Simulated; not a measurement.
This script makes vertical energies of changing the electron count of C3H7I, SMILES CC(C)I with the program's Python interface.

Script `ip_c3h7i.py`:
```python
'''Removing and adding an electron on C3H7I at fixed geometry.'''

import dft as az
from ase import Atoms


def energy_of(molecule, charge=0, unpaired=0):
    calc = (
        molecule.calculation()
        .basis(gaussian='def2-SVPD')
        .correlation('mp2')
    )
    if charge:
        calc = calc.charge(charge)
    if unpaired:
        calc = calc.spin('collinear', total=unpaired)
    report = calc.run().report
    if report['published_state_doubts']:
        print('  doubts:', report['published_state_doubts'])
    return report['free_energy_ev']


def main() -> None:
    atoms = Atoms(['C', 'C', 'C', 'I', 'H', 'H', 'H', 'H', 'H', 'H', 'H'], positions=[
        [0.0561, 0.8321, -0.9357],
        [-0.2581, -0.4646, -0.265],
        [0.3725, -0.5146, 1.0967],
        [-2.3067, -0.7604, -0.0664],
        [-0.4498, 0.9039, -1.9591],
        [-0.3912, 1.7311, -0.3664],
        [1.1102, 1.0421, -1.0704],
        [0.1936, -1.2482, -0.8939],
        [0.0266, 0.2829, 1.8182],
        [0.2337, -1.4818, 1.6188],
        [1.4785, -0.3795, 1.0439],
    ])
    c3h7i = az.Crystal.molecule_from_ase(atoms)

    # delta-SCF style differences, no relaxation
    parent = energy_of(c3h7i, 0, 0)
    cation = energy_of(c3h7i, 1, 1)
    print(f'E(N)   = {parent:.5f} eV')
    print(f'E(N-1) = {cation:.5f} eV  (1 unpaired)')
    print(f'vertical ionisation energy {cation - parent:.3f} eV')
    anion = energy_of(c3h7i, -1, 1)
    print(f'E(N+1) = {anion:.5f} eV  (1 unpaired)')
    print(f'vertical electron affinity {parent - anion:.3f} eV' + ('' if anion < parent else ' (unbound in this basis)'))
    print(f'fundamental gap IP - EA = {cation + anion - 2 * parent:.3f} eV')


if __name__ == '__main__':
    main()
```

What does it cost to change the electron count at this fixed geometry?

At this unrelaxed geometry removing an electron costs 9.44 eV and an added one is unbound in this basis (by 1.15 eV).

The run itself:

Running `python ip_c3h7i.py` prints:
```text
E(N)   = -11288.22395 eV
E(N-1) = -11278.78536 eV  (1 unpaired)
vertical ionisation energy 9.439 eV
E(N+1) = -11287.07888 eV  (1 unpaired)
vertical electron affinity -1.145 eV (unbound in this basis)
fundamental gap IP - EA = 10.584 eV
```

Total energies depend on the basis set; only differences at equal settings carry meaning. The geometry is a force-field or estimated start, not a minimum of this method, and the basis set is short of its limit. All parts are taken at fixed geometry, without zero-point energy. At an unrelaxed start these energies can be a whole eV from those at the minimum, and a small affinity can change sign. def2 sets replace the cores of elements past krypton by effective core potentials. A negative electron affinity means that the anion is unbound here; its size hangs on the basis and tends to about zero as the basis grows, and so does its part in any gap built on it. Timing: 62 s on 1 thread of Arm Neoverse V1, with other jobs on the host, peak memory 0.63 GiB.
